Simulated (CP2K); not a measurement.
**SiCNClF2 (SMILES N#C[Si](F)(F)Cl): PBE0/TZV2P-MOLOPT-PBE0-GTH (core potential)**

Aim: the energy change on altering one bond length of SiCNClF2 at PBE0/TZV2P-MOLOPT-PBE0-GTH (core potential), from 2 runs. 

The results are computed with CP2K 2026.2.

## (1) The molecule

SiCNClF2 has 6 atoms, charge 0, and is taken as a singlet. As SMILES, `N#C[Si](F)(F)Cl`. Geometry: relaxed at PBE0-D4/def2-TZVP.

Bond lengths: N1–C2 1.150 Å, C2–Si3 1.827 Å, Si3–F4 1.567 Å, Si3–F5 1.567 Å, Si3–Cl6 1.998 Å. Angles: N1–C2–Si3 179.1°, C2–Si3–F4 108.2°, C2–Si3–F5 108.2°, C2–Si3–Cl6 110.3°, F4–Si3–F5 108.8°, F4–Si3–Cl6 110.6°, F5–Si3–Cl6 110.6°.

## (2) A single-point energy at PBE0/TZV2P-MOLOPT-PBE0-GTH (core potential)

Input file molecule.inp:

```
&FORCE_EVAL
  METHOD Quickstep
  &DFT
    BASIS_SET_FILE_NAME BASIS_MOLOPT_UZH
    BASIS_SET_FILE_NAME BASIS_ADMM_UZH
    POTENTIAL_FILE_NAME POTENTIAL_UZH
    &QS
      METHOD GPW
      EPS_DEFAULT 1.0E-10
    &END QS
    &MGRID
      CUTOFF 400
      REL_CUTOFF 50
      NGRIDS 4
    &END MGRID
    &POISSON
      PERIODIC NONE
      POISSON_SOLVER MULTIPOLE
    &END POISSON
    &SCF
      SCF_GUESS ATOMIC
      EPS_SCF 1.0E-06
      MAX_SCF 150
      ADDED_MOS 10
      &DIAGONALIZATION
        ALGORITHM STANDARD
      &END DIAGONALIZATION
      &MIXING
        METHOD DIRECT_P_MIXING
        ALPHA 0.4
      &END MIXING
    &END SCF
    &XC
      &XC_FUNCTIONAL
        &PBE
          SCALE_X 0.75
          SCALE_C 1.0
        &END PBE
      &END XC_FUNCTIONAL
      &HF
        FRACTION 0.25
        &SCREENING
          EPS_SCHWARZ 1.0E-09
        &END SCREENING
        &MEMORY
          MAX_MEMORY 1050
        &END MEMORY
      &END HF
    &END XC
    &AUXILIARY_DENSITY_MATRIX_METHOD
      ADMM_TYPE ADMMS
      EXCH_CORRECTION_FUNC PBEX
    &END AUXILIARY_DENSITY_MATRIX_METHOD
    &PRINT
      &MOMENTS
        PERIODIC F
        REFERENCE COM
        MAX_MOMENT 1
      &END MOMENTS
      &MO ON
        ENERGIES T
        OCCUPATION_NUMBERS T
        NDIGITS 6
        &EACH
          QS_SCF 0
        &END EACH
        ADD_LAST NUMERIC
      &END MO
      &HIRSHFELD OFF
      &END HIRSHFELD
    &END PRINT
  &END DFT
  &SUBSYS
    &CELL
      ABC 10.4 9.8 9.8
      PERIODIC NONE
    &END CELL
    &COORD
      UNIT bohr
      N      3.6384787    -2.0639589     2.0359909
      C      1.9466069    -1.1514101     1.0204521
      Si    -0.7453080     0.3339146    -0.5485875
      F     -2.8117235    -1.7391150    -0.9972085
      F      0.1655400     1.3590910    -3.1728502
      Cl    -2.1144146     3.1405358     1.5748978
    &END COORD
    &TOPOLOGY
      &CENTER_COORDINATES
      &END CENTER_COORDINATES
    &END TOPOLOGY
    &KIND N
      BASIS_SET ORB TZV2P-MOLOPT-PBE0-GTH-q5
      BASIS_SET AUX_FIT admm-tzp-q5
      POTENTIAL GTH-PBE0-q5
    &END KIND
    &KIND C
      BASIS_SET ORB TZV2P-MOLOPT-PBE0-GTH-q4
      BASIS_SET AUX_FIT admm-tzp-q4
      POTENTIAL GTH-PBE0-q4
    &END KIND
    &KIND Si
      BASIS_SET ORB TZV2P-MOLOPT-PBE0-GTH-q4
      BASIS_SET AUX_FIT admm-tzp-q4
      POTENTIAL GTH-PBE0-q4
    &END KIND
    &KIND F
      BASIS_SET ORB TZV2P-MOLOPT-PBE0-GTH-q7
      BASIS_SET AUX_FIT admm-tzp-q7
      POTENTIAL GTH-PBE0-q7
    &END KIND
    &KIND Cl
      BASIS_SET ORB TZV2P-MOLOPT-PBE0-GTH-q7
      BASIS_SET AUX_FIT admm-tzp-q7
      POTENTIAL GTH-PBE0-q7
    &END KIND
  &END SUBSYS
&END FORCE_EVAL

&GLOBAL
  PROJECT molecule
  RUN_TYPE ENERGY
  PRINT_LEVEL MEDIUM
&END GLOBAL
```

Started as:

```console
$ OMP_NUM_THREADS=1 cp2k.psmp molecule.inp > molecule.out
```

The log of the run:

```text
CP2K| version string:                                       CP2K version 2026.2
[...]
 GLOBAL| Method name                                                        CP2K
[...]
 GLOBAL| Run type                                                         ENERGY
[...]
 DFT| Spin restricted Kohn-Sham (RKS) calculation                            RKS
 DFT| Multiplicity                                                             1
[...]
 DFT| Charge                                                                   0
[...]
 FUNCTIONAL| PBE:
 QS| Method:                                                                 GPW
[...]
 QS| Density cutoff [a.u.]:                                                200.0
[...]
 QS| Relative density cutoff [a.u.]:                                        25.0
[...]
                             - Atoms:                                          6
[...]
                             - Spherical basis functions:                    174
[...]
 Number of electrons:                                                         34
[...]
     1 P_Mix/Diag. 0.40E+00    5.3     1.66963478       -80.0531559954 -8.01E+01
[...]
    18 DIIS/Diag.  0.33E-06    2.4     0.00000016       -83.0958355303 -2.26E-12
  *** SCF run converged in    18 steps ***
[...]
  Overlap energy of the core charge distribution:               0.00000860312141
  Self energy of the core charge distribution:               -212.87648342975081
  Core Hamiltonian energy:                                     57.61000713592676
  Hartree energy:                                              89.82666641455786
  Exchange-correlation energy:                                -13.58159434744773
  Hartree-Fock Exchange energy:                                -4.07443990669509
  Total energy:                                               -83.09583553028759
[...]
                     Mulliken Population Analysis
 #  Atom  Element  Kind  Atomic population                           Net charge
       1     N        1          5.118995                             -0.118995
       2     C        2          4.045900                             -0.045900
       3     Si       3          2.990594                              1.009406
       4     F        4          7.313874                             -0.313874
       5     F        4          7.313791                             -0.313791
       6     Cl       5          7.216846                             -0.216846
 # Total charge                             34.000000                 -0.000000
[...]
  Dipole moment [Debye]
    X= -0.1610013E+01 Y=  0.1298796E+01 Z= -0.3641662E+00  Total=      2.1003875
 ENERGY| Total FORCE_EVAL ( QS ) energy [hartree]            -83.095835530287587
[...]
```

It took 48 s on 1 thread of Arm Neoverse V1, shared host; peak memory 0.93 GiB.

## (3) The distorted shape

Input file calc.inp:

```
&GLOBAL
  PROJECT calc
  RUN_TYPE ENERGY
  PRINT_LEVEL MEDIUM
&END

&FORCE_EVAL
  METHOD QS
  &DFT
    BASIS_SET_FILE_NAME BASIS_MOLOPT_UZH
    BASIS_SET_FILE_NAME BASIS_ADMM_UZH
    POTENTIAL_FILE_NAME POTENTIAL_UZH
    &QS
      METHOD GPW
      EPS_DEFAULT 1.0E-10
    &END
    &MGRID
      CUTOFF 400
      REL_CUTOFF 50
      NGRIDS 4
    &END
    ! cluster boundary conditions
    &POISSON
      PERIODIC NONE
      POISSON_SOLVER MULTIPOLE
    &END
    ! self-consistent field
    &SCF
      SCF_GUESS ATOMIC
      EPS_SCF 1.0E-06
      MAX_SCF 150
      ADDED_MOS 10
      &DIAGONALIZATION
        ALGORITHM STANDARD
      &END
      &MIXING
        METHOD DIRECT_P_MIXING
        ALPHA 0.4
      &END
    &END
    ! exchange and correlation
    &XC
      &XC_FUNCTIONAL
        &PBE
          SCALE_X 0.75
          SCALE_C 1.0
        &END
      &END
      &HF
        FRACTION 0.25
        &SCREENING
          EPS_SCHWARZ 1.0E-09
        &END
        &MEMORY
          MAX_MEMORY 1050
        &END
      &END
    &END
    &AUXILIARY_DENSITY_MATRIX_METHOD
      ADMM_TYPE ADMMS
      EXCH_CORRECTION_FUNC PBEX
    &END
    &PRINT
      &MOMENTS
        PERIODIC F
        REFERENCE COM
        MAX_MOMENT 1
      &END
      &MO ON
        ENERGIES T
        OCCUPATION_NUMBERS T
        NDIGITS 6
        &EACH
          QS_SCF 0
        &END
        ADD_LAST NUMERIC
      &END
      &HIRSHFELD OFF
      &END
    &END
  &END
  &SUBSYS
    &CELL
      ABC 10.4 9.8 10.9
      PERIODIC NONE
    &END
    &COORD
      N      1.539796    -1.526205     2.188372
      C      0.644496    -1.043305     1.650972
      Si    -0.780004    -0.257305     0.820672
      F     -1.873504    -1.354305     0.583272
      F      0.087600     0.719200    -1.679000
      Cl    -1.504504     1.227895     1.944372
    &END
    &TOPOLOGY
      &CENTER_COORDINATES
      &END
    &END
    &KIND N
      BASIS_SET ORB TZV2P-MOLOPT-PBE0-GTH-q5
      BASIS_SET AUX_FIT admm-tzp-q5
      POTENTIAL GTH-PBE0-q5
    &END
    &KIND C
      BASIS_SET ORB TZV2P-MOLOPT-PBE0-GTH-q4
      BASIS_SET AUX_FIT admm-tzp-q4
      POTENTIAL GTH-PBE0-q4
    &END
    &KIND Si
      BASIS_SET ORB TZV2P-MOLOPT-PBE0-GTH-q4
      BASIS_SET AUX_FIT admm-tzp-q4
      POTENTIAL GTH-PBE0-q4
    &END
    &KIND F
      BASIS_SET ORB TZV2P-MOLOPT-PBE0-GTH-q7
      BASIS_SET AUX_FIT admm-tzp-q7
      POTENTIAL GTH-PBE0-q7
    &END
    &KIND Cl
      BASIS_SET ORB TZV2P-MOLOPT-PBE0-GTH-q7
      BASIS_SET AUX_FIT admm-tzp-q7
      POTENTIAL GTH-PBE0-q7
    &END
  &END
&END
```

Started as:

```console
$ OMP_NUM_THREADS=1 cp2k.psmp -i calc.inp > calc.out 2>&1
```

The log of the run:

```text
CP2K| version string:                                       CP2K version 2026.2
[...]
 GLOBAL| Method name                                                        CP2K
[...]
 GLOBAL| Run type                                                         ENERGY
[...]
 DFT| Spin restricted Kohn-Sham (RKS) calculation                            RKS
 DFT| Multiplicity                                                             1
[...]
 DFT| Charge                                                                   0
[...]
 FUNCTIONAL| PBE:
 QS| Method:                                                                 GPW
[...]
 QS| Density cutoff [a.u.]:                                                200.0
[...]
 QS| Relative density cutoff [a.u.]:                                        25.0
[...]
                             - Atoms:                                          6
[...]
                             - Spherical basis functions:                    174
[...]
 Number of electrons:                                                         34
[...]
     1 P_Mix/Diag. 0.40E+00    5.7     1.73519882       -79.9352418379 -7.99E+01
[...]
    26 DIIS/Diag.  0.28E-06    2.7     0.00000060       -82.8938603378 -7.96E-13
  *** SCF run converged in    26 steps ***
[...]
  Overlap energy of the core charge distribution:               0.00000858477534
  Self energy of the core charge distribution:               -212.87648342975081
  Core Hamiltonian energy:                                     57.03255496918722
  Hartree energy:                                              90.36740987667895
  Exchange-correlation energy:                                -13.41549051588493
  Hartree-Fock Exchange energy:                                -4.00185982278829
  Total energy:                                               -82.89386033778251
[...]
                     Mulliken Population Analysis
 #  Atom  Element  Kind  Atomic population                           Net charge
       1     N        1          5.070597                             -0.070597
       2     C        2          4.023603                             -0.023603
       3     Si       3          2.999562                              1.000438
       4     F        4          7.260577                             -0.260577
       5     F        4          7.530183                             -0.530183
       6     Cl       5          7.115477                             -0.115477
 # Total charge                             34.000000                 -0.000000
[...]
  Dipole moment [Debye]
    X= -0.2881088E+01 Y= -0.2320885E+00 Z=  0.4501435E+01  Total=      5.3495280
 ENERGY| Total FORCE_EVAL ( QS ) energy [hartree]            -82.893860337782513
[...]
```

Wall time 76 s (1 thread of Arm Neoverse V1, shared host); peak memory 1 GiB.

## (4) What came out

At PBE0/TZV2P-MOLOPT-PBE0-GTH (core potential):

| quantity | value |
| --- | --- |
| first shape: total energy | -83.09584 Eh |
| first shape: dipole moment | 2.10 D |
| first shape: HOMO energy | -10.54 eV |
| first shape: LUMO energy | -1.42 eV |
| first shape: HOMO–LUMO gap | 9.12 eV |
| distorted shape: total energy | -82.89386 Eh |
| distorted shape: dipole moment | 5.35 D |
| distorted shape: HOMO energy | -8.99 eV |
| distorted shape: LUMO energy | -5.24 eV |
| distorted shape: HOMO–LUMO gap | 3.75 eV |
| energy change with the Si3–F5 bond stretched from 1.567 to 2.820 Å | 5.496 eV |

In words: One bond (distorted shape) is far stretched, which a spin-restricted single reference describes badly; a broken-symmetry solution may lie lower. With the Si3–F5 bond stretched from 1.567 to 2.820 Å the energy rises by 5.50 eV (530 kJ/mol). A restricted reference can't describe the breaking bond well at this length.
